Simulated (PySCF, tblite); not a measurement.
**C4H9B2Cl: geometry, infrared bands and NMR shifts**

Aim: predict the infrared bands and NMR shifts of C4H9B2Cl (`BC[C@@H]1[C@@H](B)[C@H]1Cl`).

The runs use tblite 0.8.0 and PySCF 2.14.0, with density-fitted response routines of our own; the level of theory stands in each step. All values are computed, except where a source is named. Atoms are numbered from 0 throughout.

### 1 The starting structure

16 atoms, charge 0, multiplicity 1; geometry from: force field or distance geometry start.

Bonds of the start (Å): B0–C1 1.60, C1–C2 1.54, C2–C3 1.54, C3–B4 1.61, C3–C5 1.53, C5–Cl6 1.79, C5–C2 1.54, B0–H7 1.18, B0–H8 1.18, C1–H9 1.10, C1–H10 1.11, C2–H11 1.10, C3–H12 1.09, B4–H13 1.17, B4–H14 1.17, C5–H15 1.11.

### 2 Relaxing the molecule with GFN2-xTB

The job: settings as JSON, then the geometry in Å.

```
{"job": {"kind": "relax", "xc": "GFN2-xTB", "basis": "xTB"}, "charge": 0, "multiplicity": 1}
B      1.876900     0.382700    -1.531800
C      0.856700     1.167900    -0.587700
C      0.265400     0.190900     0.446500
C     -1.059500    -0.461100     0.023200
B     -1.192900    -1.978000     0.550400
C     -1.060500     0.668400     1.055800
Cl    -1.217100     0.241800     2.786100
H      3.017100     0.689100    -1.554300
H      1.479700    -0.496400    -2.214500
H      0.081300     1.650700    -1.201900
H      1.417700     1.952200    -0.037000
H      0.925200    -0.361500     1.139100
H     -1.420700    -0.201800    -0.976000
H     -2.108200    -2.297400     1.207300
H     -0.422800    -2.783300     0.179900
H     -1.445700     1.644600     0.703500
```

Started as:

```console
> OMP_NUM_THREADS=1 python probes_run.py task.json out
```

This one command runs all jobs of the session in turn.

Log:

```text
step      E/eV     max force
  0    -547.09132    1.830
  1    -547.23790    1.126
  2    -547.34283    0.697
  3    -547.38404    0.361
  4    -547.39464    0.275
  5    -547.40340    0.288
  6    -547.41369    0.245
  7    -547.42014    0.230
  8    -547.42391    0.135
  9    -547.42665    0.124
 10    -547.42914    0.148
 11    -547.43130    0.121
 12    -547.43288    0.084
 13    -547.43403    0.082
 14    -547.43509    0.093
 15    -547.43613    0.094
 16    -547.43707    0.087
 17    -547.43791    0.084
 18    -547.43869    0.070
 19    -547.43947    0.072
 20    -547.44032    0.087
 21    -547.44129    0.083
 22    -547.44233    0.083
 23    -547.44328    0.082
 24    -547.44410    0.074
 25    -547.44496    0.081
 26    -547.44598    0.089
 27    -547.44704    0.082
 28    -547.44798    0.075
 29    -547.44885    0.071
 30    -547.44990    0.098
 31    -547.45141    0.132
 32    -547.45347    0.121
 33    -547.45595    0.112
 34    -547.45893    0.128
 35    -547.46311    0.203
 36    -547.46979    0.301
 37    -547.47914    0.338
 38    -547.48965    0.257
 39    -547.43711    1.066
 40    -547.50103    0.240
 41    -547.50490    0.194
 42    -547.51263    0.212
 43    -547.51700    0.239
 44    -547.52522    0.197
 45    -547.53080    0.217
 46    -547.53972    0.242
 47    -547.54791    0.226
 48    -547.55736    0.262
 49    -547.56104    0.610
 50    -547.56696    0.430
 51    -547.58556    0.218
 52    -547.59356    0.163
 53    -547.60602    0.243
 54    -547.61005    0.171
 55    -547.61689    0.156
 56    -547.62830    0.177
 57    -547.63240    0.199
 58    -547.63463    0.164
 59    -547.63669    0.088
 60    -547.63783    0.101
 61    -547.63884    0.076
 62    -547.63938    0.060
 63    -547.63976    0.049
 64    -547.64015    0.048
 65    -547.64052    0.056
 66    -547.64080    0.045
 67    -547.64102    0.033
 68    -547.64120    0.039
 69    -547.64138    0.040
 70    -547.64157    0.035
 71    -547.64183    0.052
 72    -547.64215    0.061
 73    -547.64249    0.049
 74    -547.64277    0.045
 75    -547.64308    0.045
 76    -547.64353    0.059
 77    -547.64421    0.093
 78    -547.64509    0.097
 79    -547.64595    0.065
 80    -547.64659    0.067
 81    -547.64708    0.064
 82    -547.64751    0.050
 83    -547.64780    0.038
 84    -547.64793    0.032
 85    -547.64809    0.032
 86    -547.64821    0.026
 87    -547.64837    0.019
 88    -547.64845    0.023
 89    -547.64860    0.029
 90    -547.64878    0.035
 91    -547.64906    0.033
 92    -547.64928    0.030
 93    -547.64942    0.028
 94    -547.64952    0.025
 95    -547.64962    0.023
 96    -547.64974    0.021
 97    -547.64988    0.020
 98    -547.64999    0.017
 99    -547.65006    0.013
100    -547.65010    0.013
101    -547.65012    0.013
102    -547.65016    0.013
103    -547.65022    0.016
104    -547.65027    0.019
105    -547.65032    0.017
106    -547.65035    0.013
107    -547.65038    0.011
108    -547.65040    0.012
109    -547.65043    0.013
110    -547.65045    0.012
111    -547.65047    0.012
112    -547.65050    0.014
113    -547.65054    0.016
114    -547.65057    0.016
115    -547.65061    0.015
116    -547.65066    0.015
117    -547.65071    0.022
118    -547.65078    0.024
119    -547.65086    0.022
120    -547.65094    0.029
121    -547.65104    0.030
122    -547.65115    0.026
123    -547.65128    0.032
124    -547.65140    0.029
125    -547.65150    0.023
126    -547.65159    0.023
127    -547.65168    0.026
128    -547.65176    0.032
129    -547.65182    0.023
130    -547.65188    0.018
131    -547.65194    0.021
132    -547.65201    0.027
133    -547.65209    0.029
134    -547.65214    0.019
135    -547.65217    0.010
136    -547.65219    0.011
137    -547.65220    0.010
```

Step by step: (not every step is listed)

```csv
step,energy from step 0 (eV),largest force (eV/Å)
0,0.0000,1.8297
1,-0.1466,1.1255
2,-0.2515,0.6969
3,-0.2927,0.3611
4,-0.3033,0.2747
5,-0.3121,0.2879
6,-0.3224,0.2453
7,-0.3288,0.2304
8,-0.3326,0.1354
20,-0.3490,0.0874
32,-0.3622,0.1213
44,-0.4339,0.1967
56,-0.5370,0.1771
68,-0.5499,0.0390
80,-0.5553,0.0674
92,-0.5580,0.0300
104,-0.5589,0.0192
116,-0.5593,0.0149
128,-0.5604,0.0315
132,-0.5607,0.0269
133,-0.5608,0.0293
134,-0.5608,0.0191
135,-0.5608,0.0102
136,-0.5609,0.0111
137,-0.5609,0.0097
```

Distances of close pairs at the start and the end, largest changes first:

```
  bond  before (Å)  after (Å)  change (Å)
 C3–B4       1.611      1.539      -0.072
 C2–C5       1.535      1.478      -0.057
C5–Cl6       1.789      1.756      -0.033
 C1–C2       1.541      1.512      -0.029
 B0–C1       1.596      1.572      -0.025
C5–H15       1.107      1.082      -0.025
C2–H11       1.105      1.083      -0.022
 B0–H8       1.182      1.168      -0.014
```

The end geometry stands in the next job.

### 3 Vibrational analysis with GFN2-xTB

The job: settings as JSON, then the geometry in Å.

```
{"job": {"kind": "ir", "xc": "GFN2-xTB", "basis": "xTB"}, "charge": 0, "multiplicity": 1}
B      1.947068     0.356387    -1.466589
C      0.970680     1.111165    -0.493587
C      0.207147     0.252441     0.488579
C     -1.042800    -0.504830     0.020779
B     -1.216571    -1.978636     0.428865
C     -1.120210     0.659288     0.995479
Cl    -1.540818     0.387226     2.678101
H      2.536693     0.977646    -2.261907
H      2.091586    -0.800679    -1.399985
H      0.264040     1.709354    -1.077798
H      1.552046     1.848793     0.072535
H      0.837216    -0.288332     1.183495
H     -1.366538    -0.215043    -0.975095
H     -0.929603    -2.332575     1.504813
H     -1.621497    -2.748673    -0.351507
H     -1.576038     1.575412     0.642412
```

Log:

```text
mode    cm-1     km/mol
  1      55.6      0.80
  2     120.4      1.17
  3     133.5      3.31
  4     165.0      1.00
  5     221.4      0.74
  6     222.8      0.72
  7     247.4      0.29
  8     356.2      0.37
  9     386.7      1.45
 10     456.8      1.41
 11     580.8      1.37
 12     708.7      4.52
 13     774.9     21.14
 14     793.4      4.13
 15     825.9     99.74
 16     853.2    101.43
 17     888.0    150.17
 18     915.8      7.14
 19     962.7     29.51
 20     988.7     27.30
 21    1026.8     24.02
 22    1058.5      6.01
 23    1086.5      8.98
 24    1108.3      5.21
 25    1155.4      9.04
 26    1189.9     57.39
 27    1201.5     43.69
 28    1217.2     29.77
 29    1233.7      3.82
 30    1272.7     62.41
 31    1299.5     37.01
 32    1413.9     21.04
 33    1436.7     30.00
 34    2647.5     95.47
 35    2648.8     91.71
 36    2682.7    134.30
 37    2687.1    118.22
 38    2919.4     23.29
 39    2953.8     23.86
 40    3014.7     29.34
 41    3031.7     10.50
 42    3058.9     26.65
```

Which atoms move in the most intense modes:

```
cm⁻¹  km/mol                                 atoms
 826    99.7           H13 26 %, H14 26 %, B4 22 %
 853   101.4             H8 20 %, H7 19 %, B0 18 %
 888   150.2             C5 17 %, C3 14 %, C2 14 %
1273    62.4  C1 20 %, H9 20 %, H10 19 %, H15 12 %
2648    95.5  H14 33 %, H13 29 %, H7 21 %, H8 14 %
2649    91.7  H7 37 %, H8 24 %, H14 18 %, H13 17 %
2683   134.3           H13 47 %, H14 42 %, B4 11 %
2687   118.2             H8 54 %, H7 34 %, B0 11 %
```

### 4 NMR shieldings: PBE0/pcSseg-1

The job, as its differences from that of step 3:

```diff
@@ -1,2 +1,2 @@
-{"job": {"kind": "ir", "xc": "GFN2-xTB", "basis": "xTB"}, "charge": 0, "multiplicity": 1}
+{"job": {"kind": "nmr", "xc": "PBE0", "basis": "pcSseg-1"}, "charge": 0, "multiplicity": 1}
 B      1.947068     0.356387    -1.466589
```

Method: GIAO PBE0/pcSseg-1 NMR shielding, non-relativistic, gas phase.

Log:

```text
coarse grid: 13720 points
cycle   1  E = -667.1220939283  dE =  7.141e-01  |g| = 3.534e-01  |ddm| = 3.477e+00
cycle   2  E = -667.1227514394  dE = -6.575e-04  |g| = 3.801e-01  |ddm| = 7.126e-01
cycle   3  E = -667.1578025149  dE = -3.505e-02  |g| = 5.867e-02  |ddm| = 3.731e-01
cycle   4  E = -667.1585227606  dE = -7.202e-04  |g| = 2.404e-02  |ddm| = 7.562e-02
cycle   5  E = -667.1586535538  dE = -1.308e-04  |g| = 5.923e-03  |ddm| = 2.796e-02
cycle   6  E = -667.1586621445  dE = -8.591e-06  |g| = 2.132e-03  |ddm| = 9.542e-03
final grid: 127344 points
cycle   7  E = -667.1973792985  dE = -4.741e-05  |g| = 9.875e-03  |ddm| = 3.471e-02
cycle   8  E = -667.1973602895  dE =  1.901e-05  |g| = 1.310e-02  |ddm| = 2.391e-02
cycle   9  E = -667.1974052142  dE = -4.492e-05  |g| = 1.251e-03  |ddm| = 1.455e-02
cycle  10  E = -667.1974055697  dE = -3.555e-07  |g| = 3.129e-04  |ddm| = 1.616e-03
cycle  11  E = -667.1974055920  dE = -2.229e-08  |g| = 7.906e-05  |ddm| = 3.096e-04
cycle  12  E = -667.1974055934  dE = -1.418e-09  |g| = 2.291e-05  |ddm| = 9.392e-05
cycle  13  E = -667.1974055935  dE = -1.178e-10  |g| = 5.002e-06  |ddm| = 2.368e-05
converged SCF energy = -667.1974055935

GIAO shielding tensors (ppm)
atom      isotropic    diamagn.    paramagn.     s11        s22        s33       span
  0 B        6.798     191.341    -184.543    -71.532    -34.735    126.662    198.195
  1 C      146.381     247.890    -101.508    115.220    157.414    166.509     51.288
  2 C      144.719     248.951    -104.232    106.537    149.970    177.649     71.112
  3 C      150.121     253.546    -103.424     95.485    157.791    197.088    101.603
  4 B       15.893     191.826    -175.933    -56.849    -26.420    130.948    187.797
  5 C      132.093     251.404    -119.311     98.985    117.368    179.927     80.942
  6 Cl     816.495    1146.390    -329.895    651.737    727.686   1070.062    418.325
  7 H       23.663      28.924      -5.261     16.223     26.951     27.816     11.593
  8 H       23.730      29.502      -5.772     14.080     27.582     29.528     15.449
  9 H       30.573      30.460       0.113     25.090     29.659     36.969     11.879
 10 H       29.181      28.758       0.423     23.397     28.257     35.888     12.491
 11 H       29.389      32.142      -2.753     24.097     28.813     35.256     11.159
 12 H       30.446      33.090      -2.643     25.218     28.426     37.695     12.476
 13 H       24.237      29.822      -5.585     15.246     27.167     30.298     15.052
 14 H       23.789      29.505      -5.716     17.230     26.689     27.448     10.218
 15 H       28.264      31.289      -3.025     20.843     28.484     35.466     14.623
```

Wall time 25 s (1 thread of Arm Neoverse V1, shared host); peak memory 0.77 GiB.

The references, computed at this level on geometries of the same kind, shield at (ppm): ¹H TMS 31.72, ¹³C TMS 186.9, ¹¹B BF3·OEt2 100.1, ³⁵Cl HCl 950. Their shielding less the atom's gives the shift. The references are single molecules in the gas phase. Atoms listed in one row are averaged.

```
   atoms                                                 environment  σ (ppm)  δ (ppm)  δ scaled to CDCl3
      C5                three-membered-ring carbon bearing a halogen    132.1     54.8               51.6
      C2                                  three-membered-ring carbon    144.7     42.2               39.3
      C1                                         sp3 CH2 bonded to B    146.4     40.5               37.7
      C3                                  three-membered-ring carbon    150.1     36.8               34.0
  H7, H8                             hydrogen on a boron bonded to C    23.70     8.02                  –
H13, H14                             hydrogen on a boron bonded to C    24.01     7.70                  –
     H15  hydrogen on a three-membered-ring carbon bearing a halogen    28.26     3.45               3.36
     H10                          hydrogen on an sp3 CH2 bonded to B    29.18     2.54               2.50
     H11                    hydrogen on a three-membered-ring carbon    29.39     2.33               2.30
     H12                    hydrogen on a three-membered-ring carbon    30.45     1.27               1.30
      H9                          hydrogen on an sp3 CH2 bonded to B    30.57     1.14               1.18
      B0                                      boron bonded to C, 2 H      6.8     93.3                  –
      B4                                      boron bonded to C, 2 H     15.9     84.2                  –
     Cl6                                        chlorine bonded to C      816      133                  –
```

The scaled column applies a straight-line fit of computed shieldings to shifts measured in CDCl3, with any fitted terms for Cl, Br or S neighbours (root-mean-square error 0.16 ppm for H, 1.9 ppm for C).

Charges from the same density, by scheme (e):

```
atoms  Mulliken    IAO  Hirshfeld  ESP fit
   B0      0.20   0.09       0.18     0.44
   C1     -0.36  -0.41      -0.13    -0.32
   C2     -0.20  -0.09      -0.03     0.11
   C3     -0.36  -0.29      -0.12    -0.02
   B4      0.25   0.04       0.14     0.27
   C5     -0.13  -0.11      -0.01    -0.37
  Cl6     -0.10  -0.08      -0.05    -0.10
```

Mayer bond orders: B0–C1 1.00, C1–C2 1.02, C2–C3 0.85, C3–B4 1.01, C3–C5 0.88, C5–Cl6 1.03, C5–C2 0.92.

Ring of atoms C2, C3, C5: NICS(0) -40.9, NICS(1) -7.0, NICS(1)zz -20.0 ppm (means of both faces; NICS(1) differs between them: -8.3 and -5.7).

In rings of three or four atoms NICS is ruled by the nearby σ bonds, so it says little on aromaticity.

### 5 Summary of results

```
                                                              quantity                                         value
                             strongest single infrared mode (GFN2-xTB)                          888 cm⁻¹, 150 km/mol
                                          zero-point energy (GFN2-xTB)                                 74.3 kcal/mol
                                ¹³C shifts against TMS (PBE0/pcSseg-1)                    54.8, 42.2, 40.5, 36.8 ppm
¹H shifts against TMS (PBE0/pcSseg-1, means over atoms taken as alike)  8.02, 7.70, 3.45, 2.54, 2.33, 1.27, 1.14 ppm
                           ¹¹B shifts against BF3·OEt2 (PBE0/pcSseg-1)                                93.3, 84.2 ppm
                               ³⁵Cl shifts against HCl (PBE0/pcSseg-1)                                       133 ppm
```

What this shows: Relaxing lowered the energy by 0.561 eV in 137 steps; the close pair that moved most is C3–B4, from 1.611 to 1.539 Å. No mode is imaginary among the 42: a minimum at this level. The strongest single mode, at 888 cm⁻¹, has its largest shares on C5, C3 and C2 (the list is cut at 3 atoms). Unscaled tight-binding wavenumbers are off by several per cent, some by more. Its intensities can rank the bands wrongly. At PBE0/pcSseg-1: The widest tensor belongs to Cl6: span 418 ppm, with a paramagnetic part of -330 ppm.
